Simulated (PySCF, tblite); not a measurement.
# C₃H₉BrP₂Si: geometry, infrared bands and NMR shifts

Aim: predict the infrared bands and NMR shifts of C₃H₉BrP₂Si (`P[SiH](P)C1(Br)CC1`).

Computed with tblite 0.8.0 and PySCF 2.14.0, with density-fitted response routines of our own, on a single molecule in the gas phase. Atoms are numbered from 0 throughout.

**1. Starting geometry**

16 atoms, charge 0, multiplicity 1; geometry from: force field or distance geometry start.

Bonds of the start (Å): P0–Si1 2.18, Si1–P2 2.22, Si1–C3 1.88, C3–Br4 1.94, C3–C5 1.52, C5–C6 1.50, C6–C3 1.50, P0–H7 1.43, P0–H8 1.44, Si1–H9 1.48, P2–H10 1.45, P2–H11 1.45, C5–H12 1.09, C5–H13 1.10, C6–H14 1.11, C6–H15 1.12.

**2. Optimising the geometry with GFN2-xTB**

What the job is given:

```
{"job": {"kind": "relax", "xc": "GFN2-xTB", "basis": "xTB"}, "charge": 0, "multiplicity": 1}
P     -1.029200     1.656300    -1.267800
Si    -1.162400     0.201000     0.346600
P     -1.900200    -1.782900    -0.310600
C      0.602700    -0.108200     0.924800
Br     0.860500    -0.941200     2.660500
C      1.501300    -0.534100    -0.220700
C      1.694800     0.804800     0.436300
H     -1.626800     1.232600    -2.499700
H     -1.374000     2.999600    -0.876100
H     -1.947000     0.661000     1.516300
H     -1.773400    -2.690000     0.816900
H     -0.969400    -2.221300    -1.338600
H      1.076200    -0.495100    -1.222800
H      2.144500    -1.396000     0.023300
H      1.390700     1.665300    -0.194600
H      2.503900     0.957300     1.194900
```

Launch:

```console
$ OMP_NUM_THREADS=1 python probes_run.py task.json out
```

This one command runs all jobs of the session in turn.

Standard output:

```text
step      E/eV     max force
  0    -592.36150    2.039
  1    -592.65400    1.654
  2    -593.15464    1.642
  3    -593.39454    1.357
  4    -593.57689    0.960
  5    -593.62782    0.577
  6    -593.66499    0.429
  7    -593.67974    0.406
  8    -593.70814    0.408
  9    -593.72564    0.392
 10    -593.74473    0.330
 11    -593.76206    0.344
 12    -593.77988    0.290
 13    -593.79245    0.334
 14    -593.80207    0.283
 15    -593.80915    0.225
 16    -593.81460    0.169
 17    -593.81834    0.128
 18    -593.82135    0.143
 19    -593.82453    0.163
 20    -593.82852    0.185
 21    -593.83338    0.167
 22    -593.83845    0.191
 23    -593.84275    0.154
 24    -593.84616    0.134
 25    -593.84914    0.152
 26    -593.85182    0.155
 27    -593.85402    0.130
 28    -593.85563    0.134
 29    -593.85694    0.108
 30    -593.85815    0.083
 31    -593.85914    0.090
 32    -593.85983    0.066
 33    -593.86037    0.066
 34    -593.86096    0.080
 35    -593.86159    0.087
 36    -593.86214    0.053
 37    -593.86251    0.043
 38    -593.86283    0.051
 39    -593.86318    0.075
 40    -593.86357    0.072
 41    -593.86397    0.044
 42    -593.86434    0.049
 43    -593.86470    0.054
 44    -593.86502    0.059
 45    -593.86531    0.038
 46    -593.86561    0.041
 47    -593.86600    0.057
 48    -593.86658    0.078
 49    -593.86734    0.087
 50    -593.86817    0.069
 51    -593.86894    0.071
 52    -593.86969    0.087
 53    -593.87043    0.106
 54    -593.87114    0.084
 55    -593.87172    0.057
 56    -593.87219    0.051
 57    -593.87261    0.069
 58    -593.87303    0.069
 59    -593.87344    0.047
 60    -593.87386    0.055
 61    -593.87421    0.045
 62    -593.87443    0.032
 63    -593.87459    0.036
 64    -593.87475    0.033
 65    -593.87493    0.036
 66    -593.87508    0.026
 67    -593.87517    0.018
 68    -593.87522    0.020
 69    -593.87529    0.022
 70    -593.87539    0.029
 71    -593.87549    0.028
 72    -593.87559    0.024
 73    -593.87566    0.017
 74    -593.87572    0.017
 75    -593.87577    0.019
 76    -593.87583    0.018
 77    -593.87589    0.016
 78    -593.87595    0.016
 79    -593.87602    0.021
 80    -593.87610    0.022
 81    -593.87619    0.026
 82    -593.87626    0.021
 83    -593.87631    0.014
 84    -593.87635    0.013
 85    -593.87639    0.016
 86    -593.87644    0.019
 87    -593.87648    0.014
 88    -593.87650    0.009
```

The steps of the relaxation: (not every step is listed)

| step | energy from step 0 (eV) | largest force (eV/Å) |
| --- | --- | --- |
| 0 | 0.0000 | 2.0391 |
| 1 | -0.2925 | 1.6541 |
| 2 | -0.7931 | 1.6424 |
| 3 | -1.0330 | 1.3574 |
| 4 | -1.2154 | 0.9603 |
| 5 | -1.2663 | 0.5771 |
| 6 | -1.3035 | 0.4286 |
| 7 | -1.3182 | 0.4057 |
| 8 | -1.3466 | 0.4082 |
| 15 | -1.4477 | 0.2253 |
| 22 | -1.4769 | 0.1911 |
| 29 | -1.4954 | 0.1077 |
| 36 | -1.5006 | 0.0532 |
| 43 | -1.5032 | 0.0544 |
| 50 | -1.5067 | 0.0691 |
| 57 | -1.5111 | 0.0687 |
| 64 | -1.5132 | 0.0330 |
| 71 | -1.5140 | 0.0280 |
| 78 | -1.5145 | 0.0164 |
| 83 | -1.5148 | 0.0144 |
| 84 | -1.5149 | 0.0132 |
| 85 | -1.5149 | 0.0158 |
| 86 | -1.5149 | 0.0189 |
| 87 | -1.5150 | 0.0136 |
| 88 | -1.5150 | 0.0093 |

Close pairs (by a distance rule), those that changed most:

| bond | before (Å) | after (Å) | change (Å) |
| --- | --- | --- | --- |
| P0–Si1 | 2.178 | 2.252 | +0.074 |
| P2–H10 | 1.453 | 1.381 | -0.071 |
| P2–H11 | 1.454 | 1.387 | -0.068 |
| P0–H8 | 1.441 | 1.381 | -0.060 |
| P0–H7 | 1.433 | 1.380 | -0.053 |
| C6–H15 | 1.120 | 1.080 | -0.040 |
| Si1–P2 | 2.216 | 2.251 | +0.034 |
| C6–H14 | 1.109 | 1.083 | -0.027 |

The final coordinates are the input of the step that follows.

**3. Vibrational analysis with GFN2-xTB**

What the job is given:

```
{"job": {"kind": "ir", "xc": "GFN2-xTB", "basis": "xTB"}, "charge": 0, "multiplicity": 1}
P     -0.899048     1.433008    -1.607912
Si    -1.148133     0.155691     0.229448
P     -2.295387    -1.718449    -0.257882
C      0.640121    -0.167238     0.794910
Br     0.708678    -1.148261     2.479429
C      1.734542    -0.459518    -0.184633
C      1.728357     0.833808     0.562070
H     -2.185137     1.207928    -2.056009
H     -1.258450     2.607152    -0.976256
H     -1.820849     0.811017     1.362845
H     -1.669504    -2.493948     0.698595
H     -1.423805    -2.129039    -1.255230
H      1.477381    -0.445783    -1.236247
H      2.476827    -1.200136     0.075780
H      1.462017     1.734467     0.022904
H      2.464791     0.988246     1.336778
```

Standard output:

```text
mode    cm-1     km/mol
  1      32.2      0.38
  2      73.7      2.59
  3      80.1      6.27
  4      95.7     16.79
  5     101.0      0.68
  6     112.2      5.89
  7     162.8      0.92
  8     237.4      5.93
  9     257.1     10.84
 10     320.4      2.53
 11     373.6     13.06
 12     445.5      7.51
 13     507.1      5.57
 14     552.8    216.01
 15     614.6    110.77
 16     673.9      5.42
 17     684.0      9.03
 18     684.8     30.06
 19     707.5     50.81
 20     733.9    122.23
 21     796.0      2.05
 22     922.3      2.17
 23     969.0      1.74
 24     985.0      8.55
 25    1070.2      4.77
 26    1073.4      2.07
 27    1103.7      1.85
 28    1123.5     10.62
 29    1137.3      3.03
 30    1140.6      9.44
 31    1327.5     10.42
 32    1425.3      6.40
 33    1466.3      9.88
 34    2178.7    139.29
 35    2296.6    101.07
 36    2331.5     74.54
 37    2387.3     87.17
 38    2410.6    111.85
 39    3046.0     10.86
 40    3053.2     11.29
 41    3085.8      3.90
 42    3095.8     28.07
```

The strongest bands and the atoms that carry them (share of the mass-weighted mode):

| cm⁻¹ | km/mol | atoms |
| --- | --- | --- |
| 553 | 216.0 | H9 64 %, H11 15 %, Si1 13 % |
| 615 | 110.8 | H9 74 % |
| 734 | 122.2 | Si1 17 %, H10 17 %, H9 16 %, H7 16 % |
| 2179 | 139.3 | H9 96 % |
| 2297 | 101.1 | H11 74 %, H10 22 % |
| 2332 | 74.5 | H8 53 %, H7 44 % |
| 2387 | 87.2 | H10 75 %, H11 21 % |
| 2411 | 111.8 | H7 53 %, H8 43 % |

**4. NMR shieldings: PBE0/pcSseg-1**

Same as in step 3 but for these lines:

```diff
@@ -1,2 +1,2 @@
-{"job": {"kind": "ir", "xc": "GFN2-xTB", "basis": "xTB"}, "charge": 0, "multiplicity": 1}
+{"job": {"kind": "nmr", "xc": "PBE0", "basis": "pcSseg-1"}, "charge": 0, "multiplicity": 1}
 P     -0.899048     1.433008    -1.607912
```

Method: GIAO PBE0/pcSseg-1 NMR shielding, non-relativistic, gas phase.

Standard output:

```text
coarse grid: 64360 points
cycle   1  E = -3664.8854135742  dE = -5.119e-01  |g| = 7.288e-01  |ddm| = 3.806e+00
cycle   2  E = -3664.8897467159  dE = -4.333e-03  |g| = 4.352e-01  |ddm| = 6.123e-01
cycle   3  E = -3664.9107465136  dE = -2.100e-02  |g| = 1.462e-01  |ddm| = 4.621e-01
cycle   4  E = -3664.9157521943  dE = -5.006e-03  |g| = 2.847e-02  |ddm| = 1.906e-01
cycle   5  E = -3664.9159396206  dE = -1.874e-04  |g| = 5.641e-03  |ddm| = 3.871e-02
cycle   6  E = -3664.9159456802  dE = -6.060e-06  |g| = 2.522e-03  |ddm| = 8.321e-03
final grid: 130824 points
cycle   7  E = -3664.9159473863  dE =  3.172e-06  |g| = 4.351e-03  |ddm| = 7.585e-03
cycle   8  E = -3664.9159373550  dE =  1.003e-05  |g| = 7.610e-03  |ddm| = 1.250e-02
cycle   9  E = -3664.9159523431  dE = -1.499e-05  |g| = 1.953e-04  |ddm| = 7.960e-03
cycle  10  E = -3664.9159523537  dE = -1.063e-08  |g| = 3.381e-05  |ddm| = 2.749e-04
cycle  11  E = -3664.9159523539  dE = -2.256e-10  |g| = 3.851e-06  |ddm| = 3.576e-05
converged SCF energy = -3664.9159523539

GIAO shielding tensors (ppm)
atom      isotropic    diamagn.    paramagn.     s11        s22        s33       span
  0 P      626.368     968.008    -341.640    564.259    642.734    672.111    107.851
  1 Si     355.364     880.335    -524.970    301.503    348.569    416.021    114.519
  2 P      613.316     967.322    -354.005    560.921    626.619    652.409     91.488
  3 C      150.458     251.369    -100.911    109.969    122.855    218.549    108.580
  4 Br    2118.015    3122.884   -1004.870   1529.333   1799.864   3024.847   1495.514
  5 C      172.942     251.174     -78.232    133.361    176.355    209.110     75.749
  6 C      170.087     253.185     -83.098    129.937    176.258    204.065     74.128
  7 H       30.868      29.812       1.056     24.109     28.662     39.834     15.725
  8 H       30.485      29.988       0.497     24.489     27.278     39.687     15.197
  9 H       26.528      29.229      -2.701     22.762     25.170     31.653      8.891
 10 H       29.767      30.580      -0.813     22.868     29.242     37.191     14.323
 11 H       30.536      31.030      -0.494     25.778     28.447     37.384     11.606
 12 H       30.600      31.415      -0.815     23.373     29.347     39.078     15.705
 13 H       30.600      31.002      -0.402     24.051     28.448     39.302     15.251
 14 H       30.965      32.054      -1.089     22.930     30.451     39.514     16.584
 15 H       30.422      31.262      -0.840     23.513     28.371     39.383     15.870
```

Wall time 78 s (1 thread of Arm Neoverse N1, shared host); peak memory 0.88 GiB.

The references, computed at this level on geometries of the same kind, shield at (ppm): ¹H TMS 31.72, ¹³C TMS 186.9, ²⁹Si TMS 349.2, ³¹P H3PO4 318.4, ⁷⁹Br HBr 2622. Their shielding less the atom's gives the shift. The references are single molecules in the gas phase, so shifts against H2O, NH3, PH3, H3PO4 or CFCl3 are not on the usual liquid scales and can be off by tens of ppm. Atoms listed in one row are averaged.

| atoms | environment | σ (ppm) | δ (ppm) | δ scaled to CDCl3 |
| --- | --- | --- | --- | --- |
| C3 | three-membered-ring carbon bearing a halogen | 150.5 | 36.5 | 18.8 |
| C5, C6 | three-membered-ring carbon | 171.5 | 15.4 | 13.1 |
| H9 | hydrogen on a silicon bonded to C, 2 P | 26.53 | 5.19 | – |
| H7, H8, H10, H11 | hydrogen on a phosphorus bonded to Si | 30.41 | 1.30 | – |
| H13, H15 | hydrogen on a three-membered-ring carbon | 30.51 | 1.21 | 1.24 |
| H12, H14 | hydrogen on a three-membered-ring carbon | 30.78 | 0.93 | 0.99 |
| P0, P2 | phosphorus bonded to Si, 2 H | 619.8 | -301.5 | – |
| Si1 | silicon bonded to C, 2 P, H | 355.4 | -6.2 | – |
| Br4 | bromine bonded to C | 2118 | 504 | – |

The scaled column applies a straight-line fit of computed shieldings to shifts measured in CDCl3, with any fitted terms for Cl, Br or S neighbours (root-mean-square error 0.16 ppm for H, 1.9 ppm for C).

The run also stored atomic charges by several schemes (e):

| atoms | Mulliken | IAO | Hirshfeld | ESP fit |
| --- | --- | --- | --- | --- |
| P0, P2 | -0.21 | -0.10 | -0.01 | -0.36 |
| Si1 | 0.47 | 0.55 | 0.24 | 0.53 |
| C3 | -0.57 | -0.30 | -0.08 | -0.32 |
| Br4 | -0.10 | -0.06 | -0.03 | -0.05 |
| C5, C6 | -0.13 | -0.28 | -0.09 | -0.28 |

Mayer bond orders: P0–Si1 0.99, Si1–P2 1.03, Si1–C3 0.74, C3–Br4 1.02, C3–C5 0.92, C5–C6 0.96, C6–C3 0.92.

Ring of atoms C3, C5, C6: NICS(0) -43.6, NICS(1) -8.9, NICS(1)zz -24.4 ppm (means of both faces; NICS(1) differs between them: -10.2 and -7.6).

The two faces differ (NICS(1)zz -20.2 and -28.6 ppm).

In rings of three or four atoms NICS is ruled by the nearby σ bonds, so it says little on aromaticity.

**5. Results**

```
                                                                 quantity                       value
                                strongest single infrared mode (GFN2-xTB)        553 cm⁻¹, 216 km/mol
                                             zero-point energy (GFN2-xTB)               65.6 kcal/mol
  ¹³C shifts against TMS (PBE0/pcSseg-1, means over atoms taken as alike)              36.5, 15.4 ppm
   ¹H shifts against TMS (PBE0/pcSseg-1, means over atoms taken as alike)  5.19, 1.30, 1.21, 0.93 ppm
³¹P shifts against H3PO4 (PBE0/pcSseg-1, means over atoms taken as alike)                  -301.5 ppm
                                  ²⁹Si shifts against TMS (PBE0/pcSseg-1)                    -6.2 ppm
                                  ⁷⁹Br shifts against HBr (PBE0/pcSseg-1)                     504 ppm
```

What this shows: Over 88 steps the energy fell by 1.515 eV; of the close pairs, P0–Si1 changed most, 2.178 to 2.252 Å. No mode is imaginary among the 42: a minimum at this level. The strongest single mode, at 553 cm⁻¹, moves mainly H9. Unscaled tight-binding wavenumbers are off by several per cent, some by more. Its intensities can rank the bands wrongly. C3 stands next to heavy halogen, whose spin-orbit shielding this run leaves out, so the computed shift lies too far downfield, most of all for carbon beside Br or I. At PBE0/pcSseg-1: The widest tensor belongs to Br4: span 1496 ppm, with a paramagnetic part of -1005 ppm. Spin-orbit coupling is left out, which matters for shieldings and couplings at and beside the heavy atoms.
